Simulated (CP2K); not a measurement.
# r2SCAN/TZV2P-MOLOPT-SCAN-GTH (core potential) run of GeH3Cl (chlorogermane), part 2 of 2

CP2K 2026.2. Earlier steps stand in the parts before.

### Step 3. The distorted shape at the same level

File mol.inp:

```
&FORCE_EVAL
  METHOD QUICKSTEP
  &DFT
    BASIS_SET_FILE_NAME BASIS_MOLOPT_UZH
    POTENTIAL_FILE_NAME POTENTIAL_UZH
    CHARGE 0
    MULTIPLICITY 1
    &QS
      METHOD GPW
      EPS_DEFAULT 1.0E-10
    &END
    &MGRID
      CUTOFF 550
      REL_CUTOFF 50
      NGRIDS 4
    &END
    &POISSON
      PERIODIC NONE
      POISSON_SOLVER MULTIPOLE
    &END
    &SCF
      SCF_GUESS ATOMIC
      EPS_SCF 1.0E-06
      MAX_SCF 100
      ADDED_MOS 3
      &DIAGONALIZATION
        ALGORITHM STANDARD
      &END
      &MIXING
        METHOD BROYDEN_MIXING
        ALPHA 0.2
        NBUFFER 4
      &END
    &END
    &XC
      &XC_FUNCTIONAL
        &MGGA_X_R2SCAN
        &END
        &MGGA_C_R2SCAN
        &END
      &END
    &END
    &PRINT
      &MOMENTS
        PERIODIC F
        REFERENCE COM
        MAX_MOMENT 1
      &END
      &MO ON
        ENERGIES T
        OCCUPATION_NUMBERS T
        NDIGITS 6
        &EACH
          QS_SCF 0
        &END
        ADD_LAST NUMERIC
      &END
      &HIRSHFELD OFF
      &END
    &END
  &END
  &SUBSYS
    &CELL
      ABC [angstrom] 10.8 10.2 10.6
      PERIODIC NONE
    &END
    &COORD
      Cl    -2.863033    -0.981253    -0.579451
      Ge    -0.825433    -0.970053    -1.281351
      H     -0.826833    -0.299953    -2.658851
      H     -0.368233    -2.429853    -1.361351
      H      0.984500     0.782900     0.956700
    &END
    &TOPOLOGY
      &CENTER_COORDINATES
      &END
    &END
    &KIND Cl
      BASIS_SET TZV2P-MOLOPT-SCAN-GTH-q7
      POTENTIAL GTH-SCAN-q7
    &END
    &KIND Ge
      BASIS_SET TZV2P-MOLOPT-SCAN-GTH-q4
      POTENTIAL GTH-SCAN-q4
    &END
    &KIND H
      BASIS_SET TZV2P-MOLOPT-SCAN-GTH-q1
      POTENTIAL GTH-SCAN-q1
    &END
  &END
&END

&GLOBAL
  PROJECT_NAME mol
  RUN_TYPE ENERGY
  PRINT_LEVEL MEDIUM
&END
```

Run with:

```bash
$ OMP_NUM_THREADS=1 cp2k.psmp -i mol.inp > mol.out 2>&1
```

The log of the run:

```text
CP2K| version string:                                       CP2K version 2026.2
 CP2K| Input file name                                                   mol.inp

 GLOBAL| Basis set file name                                    BASIS_MOLOPT_UZH
 GLOBAL| Potential file name                                       POTENTIAL_UZH
 GLOBAL| Coordinate file name                                      __STD_INPUT__
 GLOBAL| Method name                                                        CP2K
 GLOBAL| Project name                                                        mol
 GLOBAL| Run type                                                         ENERGY
 GLOBAL| FFT library                                                       FFTW3
 GLOBAL| Diagonalization library                                       ScaLAPACK
 GLOBAL| Global print level                                               MEDIUM
 GLOBAL| Total number of message passing processes                             1
 GLOBAL| Number of threads for this process                                    1
 GLOBAL| CPU model name                                                  UNKNOWN

 CELL| Volume [angstrom^3]:                                          1167.696000
 CELL| Vector a [angstrom]:      10.800     0.000     0.000   |a| =    10.800000
 CELL| Vector b [angstrom]:       0.000    10.200     0.000   |b| =    10.200000
 CELL| Vector c [angstrom]:       0.000     0.000    10.600   |c| =    10.600000
 CELL| Angle (b,c), alpha [degree]:                                    90.000000
 CELL| Angle (a,c), beta  [degree]:                                    90.000000
 CELL| Angle (a,b), gamma [degree]:                                    90.000000
 CELL| Numerically orthorhombic:                                             YES
 CELL| Periodicity                                                          NONE

 GENERATE| WARNING:: No connections detected for Hydrogen - Atom Nr:         5 !
 GENERATE|  Preliminary Number of Bonds generated:                             0
 GENERATE|  Achieved consistency in connectivity generation.

 PW_GRID| Information for grid number                                          1
 PW_GRID| Cutoff [a.u.]                                                     27.3
 PW_GRID| spherical cutoff:                                                   NO
 PW_GRID|   Bounds   1              0      49                Points:          50
 PW_GRID|   Bounds   2              0      49                Points:          50
 PW_GRID|   Bounds   3              0      49                Points:          50
 PW_GRID| Volume element (a.u.^3)  0.6304E-01     Volume (a.u.^3)      7880.0033
 PW_GRID| Grid span                                                    HALFSPACE

 DFT| Spin restricted Kohn-Sham (RKS) calculation                            RKS
 DFT| Multiplicity                                                             1
 DFT| Number of spin states                                                    1
 DFT| Charge                                                                   0
 DFT| Self-interaction correction (SIC)                                       NO
 DFT| Cutoffs: density                                              1.000000E-10
 DFT|          gradient                                             1.000000E-10
 DFT|          tau                                                  1.000000E-10
 DFT|          cutoff_smoothing_range                               0.000000E+00
 DFT| XC density smoothing                                                  NONE
 DFT| XC derivatives                                                          PW

 FUNCTIONAL| MGGA_X_R2SCAN:
 FUNCTIONAL| {scale=1.000, spin-unpolarized}
 FUNCTIONAL| MGGA_C_R2SCAN:
 FUNCTIONAL| {scale=1.000, spin-unpolarized}

 QS| Method:                                                                 GPW
 QS| Density plane wave grid type                        NON-SPHERICAL FULLSPACE
 QS| Number of grid levels:                                                    4
 QS| Density cutoff [a.u.]:                                                275.0
 QS| Multi grid cutoff [a.u.]: 1) grid level                               275.0
 QS|                           2) grid level                                91.7
 QS|                           3) grid level                                30.6
 QS|                           4) grid level                                10.2
 QS| Grid level progression factor:                                          3.0
 QS| Relative density cutoff [a.u.]:                                        25.0
 QS| Interaction thresholds: eps_pgf_orb:                                1.0E-05
 QS|                         eps_filter_matrix:                          0.0E+00
 QS|                         eps_core_charge:                            1.0E-12
 QS|                         eps_rho_gspace:                             1.0E-10
 QS|                         eps_rho_rspace:                             1.0E-10
 QS|                         eps_gvg_rspace:                             1.0E-05
 QS|                         eps_ppl:                                    1.0E-02
 QS|                         eps_ppnl:                                   1.0E-07

 ATOMIC KIND INFORMATION

  1. Atomic kind: Cl                                    Number of atoms:       1

     Orbital Basis Set                                  TZV2P-MOLOPT-SCAN-GTH-q7

[... 132 lines left out ...]
  Step     Update method      Time    Convergence         Total energy    Change
[... 1 line left out ...]
  Decoupling Energy:                                               0.0000318294
[... 1 line left out ...]
  Decoupling Energy:                                               0.0000531506
[... 1 line left out ...]
  Decoupling Energy:                                               0.0000495791
[... 1 line left out ...]
  Decoupling Energy:                                               0.0000832656
[... 1 line left out ...]
  Decoupling Energy:                                               0.0001212898
[... 1 line left out ...]
  Decoupling Energy:                                               0.0001489693
[... 1 line left out ...]
  Decoupling Energy:                                               0.0001684321
[... 1 line left out ...]
  Decoupling Energy:                                               0.0001969590
[... 1 line left out ...]
  Decoupling Energy:                                               0.0002119773
[... 1 line left out ...]
  Decoupling Energy:                                               0.0002311442
[... 1 line left out ...]
  Decoupling Energy:                                               0.0002334429
[... 1 line left out ...]
  Decoupling Energy:                                               0.0002338086
[... 1 line left out ...]
  Decoupling Energy:                                               0.0002345187
[... 1 line left out ...]
  Decoupling Energy:                                               0.0002353475
[... 1 line left out ...]
  Decoupling Energy:                                               0.0002360183
[... 1 line left out ...]
  Decoupling Energy:                                               0.0002356743
[... 1 line left out ...]
  Decoupling Energy:                                               0.0002349199
[... 1 line left out ...]
  Decoupling Energy:                                               0.0002347450
[... 1 line left out ...]
  Decoupling Energy:                                               0.0002346687
[... 1 line left out ...]
  Decoupling Energy:                                               0.0002346088
[... 1 line left out ...]
  Decoupling Energy:                                               0.0002346777
[... 1 line left out ...]
  Decoupling Energy:                                               0.0002347087
[... 1 line left out ...]
  Decoupling Energy:                                               0.0002347020
[... 1 line left out ...]
  Decoupling Energy:                                               0.0002347396
[... 1 line left out ...]
  Decoupling Energy:                                               0.0002347595
[... 1 line left out ...]
  Decoupling Energy:                                               0.0002347734
[... 1 line left out ...]
  Decoupling Energy:                                               0.0002347999
[... 1 line left out ...]
  Decoupling Energy:                                               0.0002348103
[... 1 line left out ...]
  Decoupling Energy:                                               0.0002348121
[... 1 line left out ...]
  Decoupling Energy:                                               0.0002348155
[... 1 line left out ...]
  Decoupling Energy:                                               0.0002348174
[... 1 line left out ...]
  Decoupling Energy:                                               0.0002348169
[... 1 line left out ...]
  Decoupling Energy:                                               0.0002348171
[... 1 line left out ...]
  Decoupling Energy:                                               0.0002348173
[... 1 line left out ...]
  Decoupling Energy:                                               0.0002348175
[... 1 line left out ...]
  Decoupling Energy:                                               0.0002348179
[... 1 line left out ...]
  Decoupling Energy:                                               0.0002348181
[... 1 line left out ...]
  Decoupling Energy:                                               0.0002348181
[... 1 line left out ...]
  Decoupling Energy:                                               0.0002348182
[... 2 lines left out ...]
  *** SCF run converged in    39 steps ***

  Electronic density on regular grids:        -14.0000000000        0.0000000000
  Core density on regular grids:               13.9999999979       -0.0000000021
  Total charge density on r-space grids:       -0.0000000021
  Total charge density g-space grids:          -0.0000000021

  Overlap energy of the core charge distribution:               0.00000074166018
  Self energy of the core charge distribution:                -46.98744605136494
  Core Hamiltonian energy:                                     10.97005500286644
  Hartree energy:                                              20.40510833494974
  Exchange-correlation energy:                                 -4.97455172403284

  Total energy:                                               -20.58683369592143

 MO| EIGENVALUES AND OCCUPATION NUMBERS
 MO|
 MO|  Index      Eigenvalue [a.u.]        Eigenvalue [eV]             Occupation
 MO|      1              -0.800310             -21.777545               2.000000
 MO|      2              -0.547189             -14.889782               2.000000
 MO|      3              -0.376260             -10.238550               2.000000
[... 6 lines of this table left out ...]
 MO|     10               0.006918               0.188248               0.000000
 MO| Sum:                                                              14.000000
 MO| E(Fermi):           -0.223611 a.u.         -6.084774 eV
 MO| Band gap:            0.044775 a.u.          1.218391 eV

 !-----------------------------------------------------------------------------!
                     Mulliken Population Analysis

 #  Atom  Element  Kind  Atomic population                           Net charge
       1     Cl       1          7.352015                             -0.352015
       2     Ge       2          3.469021                              0.530979
       3     H        3          1.059702                             -0.059702
       4     H        3          1.059644                             -0.059644
       5     H        3          1.059617                             -0.059617
 # Total charge                             14.000000                 -0.000000

 !-----------------------------------------------------------------------------!

 ELECTRIC/MAGNETIC MOMENTS
  Reference Point [Bohr]              9.22992899      9.37037273      9.63902721
  Charges
    Electronic=    -14.00000000    Core=    14.00000000    Total=     0.00000000
  Dipoles are based on the traditional operator.
  Dipole moment [Debye]
    X=  0.3934975E+00 Y= -0.1006302E+01 Z= -0.1784047E+01  Total=      2.0857393

 ENERGY| Total FORCE_EVAL ( QS ) energy [hartree]            -20.586833695921428

 MEMORY| Estimated peak process memory [MiB]                                2086

 -------------------------------------------------------------------------------
 ----                             MULTIGRID INFO                            ----
 -------------------------------------------------------------------------------
 count for grid        1:           8874          cutoff [a.u.]          275.00
 count for grid        2:          21590          cutoff [a.u.]           91.67
 count for grid        3:           8695          cutoff [a.u.]           30.56
 count for grid        4:           3137          cutoff [a.u.]           10.19
 total gridlevel count  :          42296

 -------------------------------------------------------------------------------
 -                                                                             -
 -                                T I M I N G                                  -
 -                                                                             -
 -------------------------------------------------------------------------------
 SUBROUTINE                       CALLS  ASD         SELF TIME        TOTAL TIME
                                MAXIMUM       AVERAGE  MAXIMUM  AVERAGE  MAXIMUM
 CP2K                                 1  1.0    0.182    0.182  142.568  142.568
 qs_energies                          1  2.0    0.000    0.000  141.535  141.535
 scf_env_do_scf                       1  3.0    0.000    0.000  139.987  139.987
 scf_env_do_scf_inner_loop           39  4.0    0.003    0.003  139.987  139.987
 qs_ks_update_qs_env                 39  5.0    0.000    0.000  102.423  102.423
 rebuild_ks_matrix                   39  6.0    0.000    0.000  102.421  102.421
 qs_ks_build_kohn_sham_matrix        39  7.0    0.004    0.004  102.421  102.421
 fft_wrap_pw1pw2                   1063  9.8    0.017    0.017   82.862   82.862
 fft_wrap_pw1pw2_280                589 11.1    8.779    8.779   78.966   78.966
 qs_vxc_create                       39  8.0    0.001    0.001   77.306   77.306
 xc_vxc_pw_create                    39  9.0    0.668    0.668   77.305   77.305
 xc_rho_set_and_dset_create          39 10.0    0.447    0.447   51.918   51.918
 fft3d_s                           1064 11.8   44.877   44.877   44.889   44.889
 xc_functional_eval                  78 11.0    0.001    0.001   37.422   37.422
 libxc_lda_eval                      78 12.0   37.421   37.421   37.422   37.422
 -------------------------------------------------------------------------------

 -------------------------------------------------------------------------------
```

Wall time 2.4 min (1 thread of Arm Neoverse V1, shared host); peak memory 2.1 GiB.

### Step 4. Results

This closing draws on all 2 parts.

Level: r2SCAN/TZV2P-MOLOPT-SCAN-GTH (core potential).

```
                                                          quantity         value
                                         first shape: total energy  -20.74819 Eh
                                        first shape: dipole moment        1.98 D
                                          first shape: HOMO energy      -7.73 eV
                                          first shape: LUMO energy      -0.97 eV
                                        first shape: HOMO–LUMO gap       6.76 eV
                                     distorted shape: total energy  -20.58683 Eh
                                    distorted shape: dipole moment        2.09 D
                                      distorted shape: HOMO energy      -6.08 eV
                                      distorted shape: LUMO energy      -4.87 eV
                                    distorted shape: HOMO–LUMO gap       1.22 eV
energy change with the Ge2–H5 bond stretched from 1.532 to 3.370 Å      4.391 eV
```

What this shows: One bond (distorted shape) is far stretched, which a spin-restricted single reference describes badly; a broken-symmetry solution may lie lower. With the Ge2–H5 bond stretched from 1.532 to 3.370 Å the energy rises by 4.39 eV (101 kcal/mol). The first shape isn't relaxed at this level, so the change isn't measured from a minimum. A restricted reference can't describe the breaking bond well at this length.
